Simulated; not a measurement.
# GaSb: the order of phases at one pressure, part 2 of 2

Aim: bring GaSb in several structures (rocksalt, CsCl, zincblende, wurtzite, NiAs) to one pressure and rank them by enthalpy. The pressure is set by scaling the first phase. The runs shown use LAPW. Companion runs by PAW are cited.

DFT PBE; a cell built from a prototype (rocksalt type), not taken from measurement. Earlier steps stand in the parts before.

**5. Wurtzite at the cell that PAW relaxed, LAPW**

File input.yaml:

```yaml
crystal:
  lattice:
    - [3.7937842665, 0.0, 0.0]
    - [-1.8968921333, 3.2855135513, 0.0]
    - [0.0, 0.0, 6.4247029625]
  atoms:
    - { symbol: Ga, position: [0.3333333333, 0.6666666667, 0.0051435947] }
    - { symbol: Ga, position: [0.6666666667, 0.3333333333, 0.5051435947] }
    - { symbol: Sb, position: [0.3333333333, 0.6666666667, 0.3708564053] }
    - { symbol: Sb, position: [0.6666666667, 0.3333333333, 0.8708564053] }
kpoints:
  mp_grid: { grid: [9, 9, 5] }
scf:
  occupations: { method: fermi_dirac, width: 0.05 }
hamiltonian:
  xc: pbe
  pseudopotentials: { kind: all_electron, lapw: { basis_error: 0.0005 } }
output:
  forces: true
  stress: true
  eigenvalues: true
  populations: true
```

Started as:

```
$ dft run input.yaml --threads 1 --pin off --max-ram 3584MiB --backend cpu --events-out ev --progress --plain --runs-dir out
```

Log (excerpt; [...] marks lines left out):

```text
Ga: projections on atomic orbitals take those of the free atom 1s2 2s2 2p6 3s2 3p6 3d10 4s2 4p1, of charge +0.00 (hamiltonian.pseudopotentials.projection_atoms)
Sb: projections on atomic orbitals take those of the free atom 1s2 2s2 2p6 3s2 3p6 3d10 4s2 4p6 4d10 5s2 5p3, of charge +0.00 (hamiltonian.pseudopotentials.projection_atoms)
LAPW: plane waves up to 10.254 Å⁻¹, error target 5.0e-4 eV per atom; small_component_spin mean_spin; Ga in spheres of 1.153 Å, 21 of its electrons in bands, Dirac shells []; Sb in spheres of 1.196 Å, 33 of its electrons in bands, Dirac shells []
[...]
Pseudopotentials: kind: all_electron
Pseudopotential: Ga, LAPW, valence charge 21, Koelling and Harmon's equation, gaussian nucleus
Pseudopotential: Sb, LAPW, valence charge 33, Koelling and Harmon's equation, gaussian nucleus
Functional definition: PBE
[...]
Crystal: 4 atoms, lattice volume = 80.081 Å³
[...]
SCF converged after 11 iterations
Free energy (F): -458532.750442 eV
[...]
E sigma→0 (E₀):  -458532.749722 eV
Entropy (-TS):   -0.001441 eV (-0.360 meV/atom)
Fermi energy:    16.651889 eV
[...]
--- Forces (eV/Å), atoms counted from 1 ---
  atom   1  Ga     0.00000000    -0.00000000     0.00033559
  atom   2  Ga    -0.00000000     0.00000000     0.00033559
  atom   3  Sb    -0.00000000     0.00000000    -0.00034864
  atom   4  Sb     0.00000000    -0.00000000    -0.00034864
[...]
--- Stress (GPa, compression-positive) ---
       45.995173      -0.000000      -0.000000
       -0.000000      45.995173       0.000000
       -0.000000       0.000000      45.996653
  P = ⅓ Tr σ = 45.9957 GPa (459.957 kbar)
--- Band table (eV; the first three rows and the last of 36) ---
[...]
--- Löwdin populations: 4 sites ---
  site symbol       q [e]
     0     Ga     31.3528
     1     Ga     31.3528
     2     Sb     50.5986
     3     Sb     50.5986
  spilling = 0.000593 (of n_electrons = 164.000000)
```

It took 1.9 min on 1 thread of Intel Xeon Platinum 8488C (Sapphire Rapids), shared host; peak memory 0.76 GiB.

This run gives: pressure 46.00 GPa; no gap.

**6. NiAs at the cell that PAW relaxed, LAPW**

File input.yaml:

```yaml
crystal:
  lattice:
    - [3.3830747371, 0.0, 0.0]
    - [-1.6915373685, 2.9298286652, 0.0]
    - [0.0, 0.0, 6.8251393215]
  atoms:
    - { symbol: Ga, position: [0.0, 0.0, 0.0] }
    - { symbol: Ga, position: [0.0, 0.0, 0.5] }
    - { symbol: Sb, position: [0.3333333333, 0.6666666667, 0.25] }
    - { symbol: Sb, position: [0.6666666667, 0.3333333333, 0.75] }
kpoints:
  mp_grid: { grid: [10, 10, 6] }
scf:
  occupations: { method: fermi_dirac, width: 0.05 }
hamiltonian:
  xc: pbe
  pseudopotentials: { kind: all_electron, lapw: { basis_error: 0.0005 } }
output:
  forces: true
  stress: true
  eigenvalues: true
  populations: true
```

Started as:

```
$ dft run input.yaml --threads 1 --pin off --max-ram 3584MiB --backend cpu --events-out ev --progress --plain --runs-dir out
```

Log (excerpt; [...] marks lines left out):

```text
Ga: projections on atomic orbitals take those of the free atom 1s2 2s2 2p6 3s2 3p6 3d10 4s2 4p1, of charge +0.00 (hamiltonian.pseudopotentials.projection_atoms)
Sb: projections on atomic orbitals take those of the free atom 1s2 2s2 2p6 3s2 3p6 3d10 4s2 4p6 4d10 5s2 5p3, of charge +0.00 (hamiltonian.pseudopotentials.projection_atoms)
LAPW: plane waves up to 9.107 Å⁻¹, error target 5.0e-4 eV per atom; small_component_spin mean_spin; Ga in spheres of 1.273 Å, 21 of its electrons in bands, Dirac shells []; Sb in spheres of 1.321 Å, 23 of its electrons in bands, Dirac shells []
[...]
[... 4 set-up lines as earlier in the session ...]
[...]
Crystal: 4 atoms, lattice volume = 67.650 Å³
[...]
SCF converged after 9 iterations
Free energy (F): -458532.730932 eV
[...]
E sigma→0 (E₀):  -458532.724995 eV
Entropy (-TS):   -0.011873 eV (-2.968 meV/atom)
Fermi energy:    19.503255 eV
[...]
--- Forces (eV/Å), atoms counted from 1 ---
  atom   1  Ga     0.00000000     0.00000000    -0.00000000
  atom   2  Ga    -0.00000000    -0.00000000     0.00000000
  atom   3  Sb    -0.00000000     0.00000000     0.00000000
  atom   4  Sb     0.00000000    -0.00000000     0.00000000
[...]
--- Stress (GPa, compression-positive) ---
       46.012041      -0.000000       0.000000
       -0.000000      46.012041       0.000000
        0.000000       0.000000      45.998262
  P = ⅓ Tr σ = 46.0074 GPa (460.074 kbar)
--- Band table (eV; the first three rows and the last of 56) ---
[...]
--- Löwdin populations: 4 sites ---
  site symbol       q [e]
     0     Ga     31.3887
     1     Ga     31.3887
     2     Sb     50.5432
     3     Sb     50.5432
  spilling = 0.000831 (of n_electrons = 164.000000)
```

Run time: 47 s. Hardware: 1 thread of Intel Xeon Platinum 8488C (Sapphire Rapids), shared host; peak memory 0.78 GiB.

Result: pressure 46.01 GPa; no gap.

**7. Side by side**

The PAW rows are taken from companion runs at the same settings.

Enthalpy per atom, H = F + pV at p = 46 GPa, from each method's lowest phase:

| method | start | space group, start → end | volume (Å³/atom) | pressure (GPa) | enthalpy (meV/atom) |
| --- | --- | --- | --- | --- | --- |
| LAPW | rocksalt | Fm-3m → Fm-3m | 17.068 | 46.0 | 161.2 |
| LAPW | CsCl | Pm-3m → Pm-3m | 16.238 | 46.0 | 0.0 |
| LAPW | zincblende | F-43m → F-43m | 20.080 | 46.0 | 1051.5 |
| LAPW, at PAW's cell | wurtzite | P6_3mc | 20.020 | 46.0 | 1053.9 |
| LAPW, at PAW's cell | NiAs | P6_3/mmc | 16.912 | 46.0 | 166.5 |
| PAW | rocksalt | Fm-3m → Fm-3m | 17.068 | 46.0 | 161.4 |
| PAW | CsCl | Pm-3m → Pm-3m | 16.236 | 46.0 | 0.0 |
| PAW | zincblende | F-43m → F-43m | 20.080 | 46.0 | 1052.6 |
| PAW | wurtzite | P6_3mc → P6_3mc | 20.020 | 46.0 | 1055.1 |
| PAW | NiAs | P6_3/mmc → P6_3/mmc | 16.912 | 46.0 | 166.7 |

**8. Results**

This closing draws on all 2 parts.

```
     quantity                                value
     pressure                               46 GPa
lowest (LAPW)  CsCl, 161.2 meV/atom under rocksalt
 lowest (PAW)  CsCl, 161.4 meV/atom under rocksalt
```

What this shows: By LAPW the order is CsCl < rocksalt < NiAs < zincblende < wurtzite. By PAW the order is CsCl < rocksalt < NiAs < zincblende < wurtzite. The methods agree on the lowest phase. Only these structures were tried, with electrons smeared by 0.05 eV and without vibrations, so the true ground state may be another. The k meshes differ between phases and weren't tested, which can move differences by some meV. Spin-orbit coupling is left out, though the cell holds Sb; in elements this heavy it can shift bands and gaps by tenths of an eV.
